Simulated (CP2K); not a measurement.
# SnCNOF2 (SMILES O=C=[N][Sn]([F])[F]) at PM3

What is the vertical electron affinity of SnCNOF2 at PM3? Input form: an ASE script.

The results are computed with CP2K 2026.2.

1 further run of the same task is left out (set aside as unsound or not needed).

### 1 Starting point

The species is SnCNOF2 (6 atoms), meant as a doublet with charge 0. As SMILES, `O=C=[N][Sn]([F])[F]`. The shape comes from GFN2-xTB, which is rough for such elements, and wasn't checked as a minimum. This is one conformer, not always the lowest.

Bond lengths: O1–C2 1.156 Å, C2–N3 1.199 Å, N3–Sn4 2.300 Å, Sn4–F5 2.161 Å, Sn4–F6 2.161 Å. Angles: O1–C2–N3 173.9°, C2–N3–Sn4 136.9°, N3–Sn4–F5 116.1°, N3–Sn4–F6 115.5°, F5–Sn4–F6 112.2°.

### 2 Energy and gradient at PM3

The input, molecule.xyz:

```xyz
6

O     -2.435410     0.445790    -1.601430
C     -1.651280    -0.085120    -0.938890
N     -0.915550    -0.737220    -0.252890
Sn     1.107500    -0.434820     0.797630
F      2.809640    -0.101180    -0.491760
F      1.085100     0.912550     2.487350
```

The input, run.py:

```python
import numpy as np
from ase.io import read
from ase.calculators.cp2k import CP2K

atoms = read("molecule.xyz")
atoms.set_cell([15.2, 11.6, 14.1])
atoms.center()
inp = """
&FORCE_EVAL
    METHOD QS
    &DFT
        CHARGE 0
        MULTIPLICITY 2
        UNRESTRICTED_KOHN_SHAM T
        ! Quickstep
        &QS
            METHOD PM3
            EPS_DEFAULT 1.0E-10
            &SE
                &COULOMB
                    CUTOFF [angstrom] 50
                    RC_RANGE [angstrom] 0
                &END COULOMB
                &EXCHANGE
                    CUTOFF [angstrom] 50
                    RC_RANGE [angstrom] 0
                &END EXCHANGE
            &END SE
        &END QS
        ! isolated system
        &POISSON
            PERIODIC NONE
            POISSON_SOLVER ANALYTIC
        &END POISSON
        ! SCF settings
        &SCF
            SCF_GUESS ATOMIC
            EPS_SCF 1.0E-07
            MAX_SCF 40
            &OT ON
                MINIMIZER DIIS
                PRECONDITIONER FULL_SINGLE_INVERSE
            &END OT
            &OUTER_SCF
                EPS_SCF 1.0E-07
                MAX_SCF 8
            &END OUTER_SCF
        &END SCF
        &PRINT
            &MOMENTS
                PERIODIC F
                REFERENCE COM
                MAX_MOMENT 1
            &END MOMENTS
            &MO_CUBES
                NLUMO 1
                NHOMO -1
                WRITE_CUBE F
            &END MO_CUBES
            &HIRSHFELD OFF
            &END HIRSHFELD
        &END PRINT
    &END DFT
    ! structure
    &SUBSYS
    &END SUBSYS
&END FORCE_EVAL
"""
calc = CP2K(command="cp2k.psmp -s", label="job", inp=inp, basis_set=None, basis_set_file=None, potential_file=None, pseudo_potential=None, xc=None, cutoff=None, max_scf=None, charge=None, uks=False,
            force_eval_method=None, print_level="LOW", poisson_solver=None, stress_tensor=False)
atoms.calc = calc
e = atoms.get_potential_energy()
f = atoms.get_forces()
print(f"energy = {e:.6f} eV")
print("forces (eV/angstrom):")
for s, v in zip(atoms.get_chemical_symbols(), f):
    print(f"{s:2s} {v[0]:10.5f} {v[1]:10.5f} {v[2]:10.5f}")
```

Started as:

```sh
$ OMP_NUM_THREADS=1 python run.py
```

Standard output:

```text
energy = -1534.984868 eV
forces (eV/angstrom):
O    -2.52236    1.68035   -2.12680
C    -0.19475    0.66629   -0.38027
N     5.10079   -1.77129    3.66430
Sn    0.58018    1.94675   -0.29130
F    -2.99941   -0.36708    2.18491
F     0.03554   -2.15503   -3.05084
```

job.out, shortened:

```text
CP2K| version string:                                       CP2K version 2026.2
[...]
 GLOBAL| Method name                                                        CP2K
[...]
 GLOBAL| Run type                                                   ENERGY_FORCE
[...]
 *** WARNING in qs_kind_types.F:2264 :: Information provided in the input ***
 *** file regarding BASIS for KIND <O> will be ignored!                   ***
 *** WARNING in qs_kind_types.F:2264 :: Information provided in the input ***
 *** file regarding BASIS for KIND <C> will be ignored!                   ***
 *** WARNING in qs_kind_types.F:2264 :: Information provided in the input ***
 *** file regarding BASIS for KIND <N> will be ignored!                   ***
 *** WARNING in qs_kind_types.F:2264 :: Information provided in the input ***
 *** file regarding BASIS for KIND <Sn> will be ignored!                  ***
 *** WARNING in qs_kind_types.F:2264 :: Information provided in the input ***
 *** file regarding BASIS for KIND <F> will be ignored!                   ***
[...]
                             - Atoms:                                          6
[...]
                             - Spherical basis functions:                     24
[...]
 Number of electrons:                                                         17
[...]
     1 OT DIIS     0.80E-01    0.0     0.16412268       -51.4930491739 -5.15E+01
[...]
    10 OT DIIS     0.80E-01    0.0     0.00000006       -56.4096583951 -4.74E-12
  *** SCF run converged in    10 steps ***
  Core-core repulsion energy [eV]:                           1979.23970618273961
  Core Hamiltonian energy [eV]:                             -2635.54833465171214
  Two-electron integral energy [eV]:                        -1757.35247867373027
  Electronic energy [eV]:                                   -3514.22457398857750
  Total energy [eV]:                                        -1534.98486780583767
  Atomic reference energy [eV]:                              1531.77055686330436
  Heat of formation [kcal/mol]:                               -74.12377710970195
[...]
 SE_DIPOLE| Moment [Debye]         -0.81098751       2.02736708      -1.11992158
 SE_DIPOLE| Derivative [a.u.]       0.00000000       0.00000000       0.00000000
[...]
 ENERGY| Total FORCE_EVAL ( QS ) energy [hartree]            -56.409658395085323
[...]
```

It took 3.6 s on 1 thread of Arm Neoverse N1, shared host; peak memory 0.14 GiB.

### 3 The singlet anion, same level

molecule.xyz is that of step 2.

The input, job.py:

```python
import numpy as np
from ase.io import read
from ase.calculators.cp2k import CP2K

atoms = read("molecule.xyz")
atoms.set_cell([15.2, 11.6, 14.1])
atoms.center()
inp = """
&FORCE_EVAL
  METHOD QS
  &DFT
    CHARGE -1
    MULTIPLICITY 1
    &QS
      METHOD PM3
      EPS_DEFAULT 1.0E-10
      &SE
        &COULOMB
          CUTOFF [angstrom] 50
          RC_RANGE [angstrom] 0
        &END COULOMB
        &EXCHANGE
          CUTOFF [angstrom] 50
          RC_RANGE [angstrom] 0
        &END EXCHANGE
      &END SE
    &END QS
    &POISSON
      PERIODIC NONE
      POISSON_SOLVER ANALYTIC
    &END POISSON
    &SCF
      SCF_GUESS ATOMIC
      EPS_SCF 1.0E-07
      MAX_SCF 150
      &DIAGONALIZATION
        ALGORITHM STANDARD
      &END DIAGONALIZATION
      &MIXING
        METHOD DIRECT_P_MIXING
        ALPHA 0.4
      &END MIXING
    &END SCF
    # extra output
    &PRINT
      &MOMENTS
        PERIODIC F
        REFERENCE COM
        MAX_MOMENT 1
      &END MOMENTS
      &MO ON
        ENERGIES T
        OCCUPATION_NUMBERS T
        NDIGITS 6
        &EACH
          QS_SCF 0
        &END EACH
        ADD_LAST NUMERIC
      &END MO
      &HIRSHFELD OFF
      &END HIRSHFELD
    &END PRINT
  &END DFT
  &SUBSYS
  &END SUBSYS
&END FORCE_EVAL
"""
calculator = CP2K(command="cp2k.psmp -s", label="molecule", inp=inp, basis_set=None, basis_set_file=None, potential_file=None, pseudo_potential=None, xc=None, cutoff=None, max_scf=None, charge=None, uks=False,
            force_eval_method=None, print_level="LOW", poisson_solver=None, stress_tensor=False)
atoms.calc = calculator
print("E / eV:", round(atoms.get_potential_energy(), 6))
forces = atoms.get_forces()
print(np.array2string(forces, precision=5, suppress_small=True))
print("largest force / (eV/A): %.4f" % np.linalg.norm(forces, axis=1).max())
```

Started as:

```sh
$ OMP_NUM_THREADS=1 python job.py
```

Standard output:

```text
E / eV: -1539.276602
[[-3.93507  2.74605 -3.36728]
 [ 2.15371 -1.5342   1.8609 ]
 [ 2.58242 -0.37751  1.66807]
 [ 1.1708  -0.32962  0.8181 ]
 [-1.9556   0.32128  1.18187]
 [-0.01626 -0.82601 -2.16167]]
largest force / (eV/A): 5.8621
```

molecule.out, shortened:

```text
CP2K| version string:                                       CP2K version 2026.2
[...]
 GLOBAL| Method name                                                        CP2K
[...]
 GLOBAL| Run type                                                   ENERGY_FORCE
[...]
 *** WARNING in qs_kind_types.F:2264 :: Information provided in the input ***
 *** file regarding BASIS for KIND <O> will be ignored!                   ***
 *** WARNING in qs_kind_types.F:2264 :: Information provided in the input ***
 *** file regarding BASIS for KIND <C> will be ignored!                   ***
 *** WARNING in qs_kind_types.F:2264 :: Information provided in the input ***
 *** file regarding BASIS for KIND <N> will be ignored!                   ***
 *** WARNING in qs_kind_types.F:2264 :: Information provided in the input ***
 *** file regarding BASIS for KIND <Sn> will be ignored!                  ***
 *** WARNING in qs_kind_types.F:2264 :: Information provided in the input ***
 *** file regarding BASIS for KIND <F> will be ignored!                   ***
[...]
                             - Atoms:                                          6
[...]
                             - Spherical basis functions:                     24
[...]
 Number of electrons:                                                         34
[...]
     1 P_Mix/Diag. 0.40E+00    0.0     0.83937078       -51.7381664806 -5.17E+01
[...]
    24 DIIS/Diag.  0.56E-07    0.0     0.00000008       -56.5673767249 -5.68E-14
  *** SCF run converged in    24 steps ***
  Core-core repulsion energy [eV]:                           1979.23970618273961
  Core Hamiltonian energy [eV]:                             -2690.98276268663130
  Two-electron integral energy [eV]:                        -1655.06709063234575
  Electronic energy [eV]:                                   -3518.51630800280418
  Total energy [eV]:                                        -1539.27660182006457
  Atomic reference energy [eV]:                              1531.77055686330436
  Heat of formation [kcal/mol]:                              -173.09352246792449
[...]
 SE_DIPOLE| Moment [Debye]         -0.98130583       0.58204156      -0.75599381
 SE_DIPOLE| Derivative [a.u.]       0.00000000       0.00000000       0.00000000
 ENERGY| Total FORCE_EVAL ( QS ) energy [hartree]            -56.567376724914112
[...]
```

Wall time 1.5 s (1 thread of Arm Neoverse N1, shared host); peak memory 0.13 GiB.

### 4 Results

Level: PM3.

| quantity | value |
| --- | --- |
| doublet SnCNOF2: total energy | -56.40966 Eh |
| doublet SnCNOF2: dipole moment | 2.45 D |
| doublet SnCNOF2: heat of formation | -74.1 kcal/mol |
| singlet anion: total energy | -56.56738 Eh |
| singlet anion: HOMO energy | -4.56 eV |
| singlet anion: heat of formation | -173.1 kcal/mol |
| vertical electron affinity (to the singlet anion) | 4.292 eV |

What this shows: At fixed nuclei the extra electron is bound by 4.29 eV (414 kJ/mol). A minimal valence basis can't be trusted even for the sign of an electron affinity.
